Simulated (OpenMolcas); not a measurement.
# Nb³⁺ among point charges: CASSCF levels and susceptibility

Aim: the splitting of the states of Nb³⁺ in the field of 6 point charges, its lowest levels with spin-orbit coupling and its magnetic susceptibility.

The numbers are computed with OpenMolcas 26.06 (state-averaged CASSCF, spin-orbit coupling by RASSI with atomic mean-field integrals), except any that are marked as measured or tabulated.

1 further run of the same task is left out (it didn't finish).

### Step 1. Starting point

| Item | Value |
| --- | --- |
| Species | Nb³⁺ (niobium, Z = 41, 38 electrons) |
| Basis | ANO-RCC-VDZP [6s5p3d1f], 43 functions |
| Scalar Hamiltonian | DKH2, point nucleus |
| Inactive shells | 1s 2s 2p 3s 3p 3d 4s 4p |
| Active space | 2 electrons in 5 orbitals (4d) |
| Some configurations of this space | 4d² |
| Orbitals | optimised for each spin and parity, averaged over all roots |

Outer shells as boxes (Hund's rule):

4d2
```
4d [↑ ][↑ ][  ][  ][  ]
```

The ion sits among 6 point charges of -1.7 e arranged as a tetragonal octahedron (D4h), 1.94 Å from the ion, with the axial distance 2.328 Å. The active orbitals were held to one l.

The work runs as a chain of OpenMolcas steps in one folder; each step below is one input file. Labels, J, g values, rates, χT and fits are worked out afterwards by a script from the matrices that RASSI stores. The input lists half of the charges; inversion (Group=XYZ) makes the rest.

### Step 2. GATEWAY and SEWARD: basis and integrals

a.inp

```
&GATEWAY
Coord
1

Nb 0.0 0.0 0.0
Basis=ANO-RCC-VDZP
Group=XYZ
NoMove
AngMom=0.0 0.0 0.0
AMFI
XField
3 Angstrom 0
1.940000 0.000000 0.000000 -1.700000
0.000000 1.940000 0.000000 -1.700000
0.000000 0.000000 2.328000 -1.700000
&SEWARD
```

The run is started by

```
OMP_NUM_THREADS=1 MOLCAS_MEM=1689 MOLCAS_PROJECT=a pymolcas a.inp > a.log
```

Output:

```text
Basis set label: NB.ANO-RCC...6S5P3D1F.

      Electronic valence basis set:
      ------------------
      Associated Effective Charge  41.000000 au
      Associated Actual Charge     41.000000 au
      Nuclear Model: Point charge

      Shell  nPrim  nBasis  Cartesian Spherical Contaminant
         s      21       6        X
         p      18       5        X
         d      13       3                 X
         f       6       1                 X
                  Relativistic Douglas-Kroll-Hess integrals:
                    - DKH order of Hamiltonian: 2
                    - DKH order of Properties : 0
                  Atomic mean-field integrals
```

### Step 3. CASSCF: triplets of even parity, 10 roots

a.inp

```
&RASSCF
FileOrb=start.orb
Symmetry=1
Spin=3
nActEl=2 0 0
Inactive=9 9
Ras2=5 0
CIRoot=10 10 1
SDav=10
CIMx=300
Iter=120 100
PrWF=0.3
OrbListing=Nothing
MaxOrb=0
SupSym
1
15 4 5 6 7 8 10 11 12 13 14 17 18 19 20 21
0
>>> COPY $Project.JobIph JOB001
```

start.orb holds the contracted functions of the basis, ordered by shell, or the orbitals of the step before.

Output (excerpt; [...] marks lines left out):

```text
[...]
      Number of active orbitals                  5
[...]
      Spin quantum number                      1.0
[...]
      Active orbitals                            5   0
[...]
      Number of CSFs                            10
      Number of root(s) required                10
[...]
      Convergence after  7 iterations
[...]
      Natural orbitals and occupation numbers for root  1
      sym 1:   0.013237   0.986763   0.000000   0.986763   0.013237
      Natural orbitals and occupation numbers for root  2
      sym 1:  -0.000000   0.997012   0.997012   0.002988   0.002988
      Natural orbitals and occupation numbers for root  3
      sym 1:   0.997012   0.002988   0.000000   0.997012   0.002988
::    RASSCF root number  1 Total energy:  -3823.17076806
::    RASSCF root number  2 Total energy:  -3823.14771249
::    RASSCF root number  3 Total energy:  -3823.14771249
[...]
::    RASSCF root number  7 Total energy:  -3823.05345779
::    RASSCF root number  8 Total energy:  -3823.05345779
::    RASSCF root number  9 Total energy:  -3823.02192999
::    RASSCF root number 10 Total energy:  -3823.00270137
```

### Step 4. CASSCF: singlets of even parity, 15 roots

a.inp

```
&RASSCF
FileOrb=start.orb
Symmetry=1
Spin=1
nActEl=2 0 0
Inactive=9 9
Ras2=5 0
CIRoot=15 15 1
SDav=15
CIMx=300
Iter=120 100
PrWF=0.3
OrbListing=Nothing
MaxOrb=0
SupSym
1
15 4 5 6 7 8 10 11 12 13 14 17 18 19 20 21
0
>>> COPY $Project.JobIph JOB002
```

Output (excerpt; [...] marks lines left out):

```text
[...]
      Number of active orbitals                  5
[...]
      Spin quantum number                      0.0
[...]
      Active orbitals                            5   0
[...]
      Number of CSFs                            15
      Number of root(s) required                15
[...]
      Convergence after  6 iterations
[...]
      Natural orbitals and occupation numbers for root  1
      sym 1:   0.979722   0.979722   0.020278   0.020278  -0.000000
      Natural orbitals and occupation numbers for root  2
      sym 1:   0.995260   0.995260   0.004740  -0.000000   0.004740
      Natural orbitals and occupation numbers for root  3
      sym 1:   0.789470   0.789470   0.006183   0.398085   0.016792
::    RASSCF root number  1 Total energy:  -3823.12702409
::    RASSCF root number  2 Total energy:  -3823.12623970
::    RASSCF root number  3 Total energy:  -3823.10326918
[...]
::    RASSCF root number 12 Total energy:  -3822.98970717
::    RASSCF root number 13 Total energy:  -3822.97913408
::    RASSCF root number 14 Total energy:  -3822.96361573
::    RASSCF root number 15 Total energy:  -3822.85835108
```

### Step 5. State interaction with spin-orbit coupling

a.inp

```
&RASSI
NrOfJobIphs=2 10 15
1 2 3 4 5 6 7 8 9 10
1 2 3 4 5 6 7 8 9 10 11 12 13 14 15
IphNames
JOB001
JOB002
EJob
SpinOrbit
DIPRint=1.0
SOCoupling=1000.0
Subsets=2
Property=9
'ANGMOM' 1 'ANGMOM' 2 'ANGMOM' 3 'MLTPL  1' 1 'MLTPL  1' 2 'MLTPL  1' 3
'AMFI' 1 'AMFI' 2 'AMFI' 3
SOProperty=3
'ANGMOM' 1 'ANGMOM' 2 'ANGMOM' 3
```

Output:

```text
SPIN-FREE ENERGIES:
  (Shifted by EMIN (a.u.) =      -3823.1707680577)

 SF State       Relative EMIN(au)   Rel lowest level(eV)    D:o, cm**(-1)      L_eff

     1             0.0000000000        0.0000000000              0.0000         2.8
     2             0.0230555707        0.6273740401           5060.1129         2.9
     3             0.0230555707        0.6273740401           5060.1129         2.9
    11             0.0437439692        1.1903340431           9600.6915         3.0
    12             0.0445283613        1.2116784383           9772.8457         3.1
     4             0.0661668290        1.8004911418          14521.9404         2.4
     5             0.0661668290        1.8004911418          14521.9404         2.4
     6             0.0666754107        1.8143303550          14633.5612         3.0
    13             0.0674988728        1.8367378987          14814.2902         3.1
    14             0.0702441925        1.9114418546          15416.8183         2.9
    15             0.0702441925        1.9114418546          15416.8183         2.9
    16             0.1017697887        2.7692970298          22335.8869         3.8
    17             0.1017697887        2.7692970298          22335.8869         3.8
     8             0.1173102683        3.1921750225          25746.6279         2.0
     7             0.1173102683        3.1921750225          25746.6279         2.0
    18             0.1178716356        3.2074506042          25869.8338         3.2
    19             0.1204361235        3.2772338749          26432.6738         3.2
     9             0.1488380661        4.0500901061          32666.1797         2.9
    20             0.1553822905        4.2281675224          34102.4709         3.4
    21             0.1553822905        4.2281675224          34102.4709         3.4
    10             0.1680666849        4.5733274792          36886.3737         1.3
    22             0.1810608906        4.9269178291          39738.2722         2.7
    23             0.1916339827        5.2146263206          42058.7977         3.9
    24             0.2071523250        5.6369019283          45464.6802         3.1
    25             0.3124169787        8.5012990770          68567.6012         2.4
     Dipole printing threshold changed to   1.00000000E+00
Eigenvalues of complex Hamiltonian:
   -----------------------------------
  (Shifted by EMIN (a.u.) =      -3823.1707680577)

 SO State       Relative EMIN(au)   Rel lowest level(eV)    D:o, cm**(-1)     J-value

     1            -0.0006346160        0.0000000000              0.0000         2.9
     2            -0.0003662767        0.0073018849             58.8937         2.8
     3            -0.0003662767        0.0073018849             58.8937         2.8
     4             0.0210494511        0.5900535259           4759.1026         2.1
     5             0.0215880024        0.6047082516           4877.3010         2.2
     6             0.0229775060        0.6425185714           5182.2618         2.5
     7             0.0229775060        0.6425185714           5182.2618         2.5
     8             0.0241043995        0.6731829049           5429.5863         2.4
     9             0.0243975113        0.6811588852           5493.9169         2.6
    10             0.0429395217        1.1857126918           9563.4178         2.3
    11             0.0446298278        1.2317082623           9934.3971         2.5
    12             0.0649770348        1.7853839716          14400.0929         2.4
    13             0.0650173401        1.7864807357          14408.9389         2.3
    14             0.0650173401        1.7864807356          14408.9389         2.3
    15             0.0657923871        1.8075708376          14579.0420         2.1
    16             0.0662633349        1.8203859795          14682.4031         1.9
    17             0.0665268805        1.8275574219          14740.2447         2.5
    18             0.0665268805        1.8275574219          14740.2447         2.5
    19             0.0668299243        1.8358036638          14806.7551         2.1
    20             0.0674128761        1.8516665891          14934.6982         2.9
    21             0.0686938031        1.8865223881          15215.8292         2.7
    22             0.0714166061        1.9606136333          15813.4154         2.3
    23             0.0714166061        1.9606136334          15813.4154         2.3
    24             0.1018284939        2.7881632593          22488.0533         3.7
    25             0.1018284939        2.7881632593          22488.0533         3.7
    26             0.1168710251        3.1974913848          25789.5073         1.6
    27             0.1168904428        3.1980197671          25793.7689         1.7
    28             0.1173405233        3.2102670824          25892.5502         1.7
    29             0.1173405233        3.2102670824          25892.5502         1.7
    30             0.1173442945        3.2103697026          25893.3779         1.5
    31             0.1174057456        3.2120418717          25906.8648         1.5
    32             0.1182100675        3.2339285862          26083.3931         2.2
    33             0.1206726083        3.3009377337          26623.8583         2.5
    34             0.1484693348        4.0573251954          32724.5346         2.6
    35             0.1484693348        4.0573251953          32724.5346         2.6
    36             0.1494116194        4.0829660669          32931.3422         2.8
    37             0.1560364824        4.2632377724          34385.3316         2.6
    38             0.1560364824        4.2632377724          34385.3316         2.6
    39             0.1682399238        4.5953103300          37063.6774         1.9
    40             0.1682622112        4.5959167994          37068.5689         1.6
    41             0.1682622112        4.5959167994          37068.5689         1.6
Weights of the five most important spin-orbit-free states for each spin-orbit state.

 SO State  Total energy (au)           Spin-free states, spin, and weights
 -------------------------------------------------------------------------------------------------------
    1        -0.000635       1 1.0  0.9810    2 1.0  0.0073    3 1.0  0.0073    5 1.0  0.0014    4 1.0  0.0014
    2        -0.000366       1 1.0  0.9896    3 1.0  0.0078    5 1.0  0.0012   15 0.0  0.0006   16 0.0  0.0004
    3        -0.000366       1 1.0  0.9896    2 1.0  0.0078    4 1.0  0.0012   14 0.0  0.0006   17 0.0  0.0004
    4         0.021049       2 1.0  0.4881    3 1.0  0.4881   12 0.0  0.0148    6 1.0  0.0069    5 1.0  0.0007
    5         0.021588       2 1.0  0.4967    3 1.0  0.4967   11 0.0  0.0030    5 1.0  0.0012    4 1.0  0.0012
    6         0.022978       3 1.0  0.9868    1 1.0  0.0081    6 1.0  0.0039   15 0.0  0.0007   21 0.0  0.0003
    7         0.022978       2 1.0  0.9868    1 1.0  0.0081    6 1.0  0.0039   14 0.0  0.0007   20 0.0  0.0003
    8         0.024104       3 1.0  0.4987    2 1.0  0.4987    4 1.0  0.0009    5 1.0  0.0009    7 1.0  0.0003
    9         0.024398       3 1.0  0.4910    2 1.0  0.4910    1 1.0  0.0152   18 0.0  0.0009    4 1.0  0.0006
   10         0.042940      11 0.0  0.9606    5 1.0  0.0176    4 1.0  0.0176    2 1.0  0.0020    3 1.0  0.0020
   11         0.044630      12 0.0  0.9778    2 1.0  0.0071    3 1.0  0.0071    4 1.0  0.0033    5 1.0  0.0033
   12         0.064977      13 0.0  0.3367    4 1.0  0.3271    5 1.0  0.3271    1 1.0  0.0036    7 1.0  0.0014
```

These steps took 4.4 s in all on 1 thread of Intel Xeon 6975P-C (Granite Rapids), shared host.

Spin-free states, with their symmetry labels:

```
state  degeneracy  E (cm-1)  free-ion L (%)
  3A2           1         0          F (88)
   3E           2      5060          F (97)
  1B2           1      9601          D (57)
  1B1           1      9773          G (51)
   3E           2     14522          F (63)
  3B2           1     14634         F (100)
  1A1           1     14814          G (56)
   1E           2     15417          D (62)
   1E           2     22336          G (92)
   3E           2     25747          P (61)
  1A1           1     25870          G (61)
  1B2           1     26433          G (57)
  3B1           1     32666         F (100)
   1E           2     34102          G (70)
  3A2           1     36886          P (88)
  1A1           1     39738          G (46)
  1A2           1     42059         G (100)
  1B1           1     45465          D (51)
  1A1           1     68568          S (49)
```

With spin-orbit coupling:

| E (cm-1) | Degeneracy | Label | 2S+1 | g |
| --- | --- | --- | --- | --- |
| 0.0 | 1 | A1 | 3 |  |
| 58.9 | 2 | E | 3 | 0.00 0.00 3.97 |
| 4759 | 1 | B1 | 3 |  |
| 4877 | 1 | B2 | 3 |  |
| 5182 | 2 | E | 3 | 0.00 0.00 1.85 |
| 5430 | 1 | A2 | 3 |  |
| 5494 | 1 | A1 | 3 |  |
| 9563 | 1 | B2 | 1 |  |
| 9934 | 1 | B1 | 1 |  |
| 14400 | 1 | A1 | 3 |  |
| 14409 | 2 | E | 3 | 0.00 0.00 2.37 |
| 14579 | 1 | B1 | 3 |  |
| 14682 | 1 | A2 | 3 |  |
| 14740 | 2 | E | 3 | 0.00 0.00 0.68 |
| 14807 | 1 | B2 | 3 |  |
| 14935 | 1 | B1 | 3 |  |
| 15216 | 1 | A1 | 1 |  |
| 15813 | 2 | E | 1 | 0.00 0.00 1.51 |
| 22488 | 2 | E | 1 | 0.00 0.00 1.69 |
| 25790 | 1 | B2 | 3 |  |
| 25794 | 1 | A1 | 3 |  |
| 25893 | 2 | E | 3 | 0.00 0.00 0.22 |
| 25893 | 1 | A2 | 3 |  |
| 25907 | 1 | B1 | 3 |  |

Principal g values are given for doublets only; a zero marks a field direction without first-order Zeeman splitting.

Powder χT (cm³ K/mol): 0.03 at 2 K, 0.08 at 5 K, 0.15 at 10 K, 0.31 at 20 K, 0.59 at 50 K, 0.71 at 100 K, 0.75 at 150 K, 0.77 at 200 K, 0.79 at 250 K, 0.81 at 300 K.

### Step 6. Outcome

| quantity | value |
| --- | --- |
| method | CASSCF |
| spin-free ground state | 3A2, 1-fold in its orbital part |
| first state of the same spin within the active space | 3E at 5060 cm⁻¹ |
| lowest level | 1-fold A1 |
| next level | 58.9 cm⁻¹ |
| χT at 300 K | 0.81 cm³ K/mol |
| effective moment at 300 K | 2.54 μB |

**Reading.** The spin-free ground state (3A2) comes to 88 % from free-ion F terms and keeps the highest spin of the shell. χT at 300 K is 0.81, against 1.00 cm³ K/mol for the spin alone, so spin-orbit coupling lowers it. The field of point charges can differ much from that of real complexes. Point charges carry no covalency, so the field is a model and not that of real ligands.
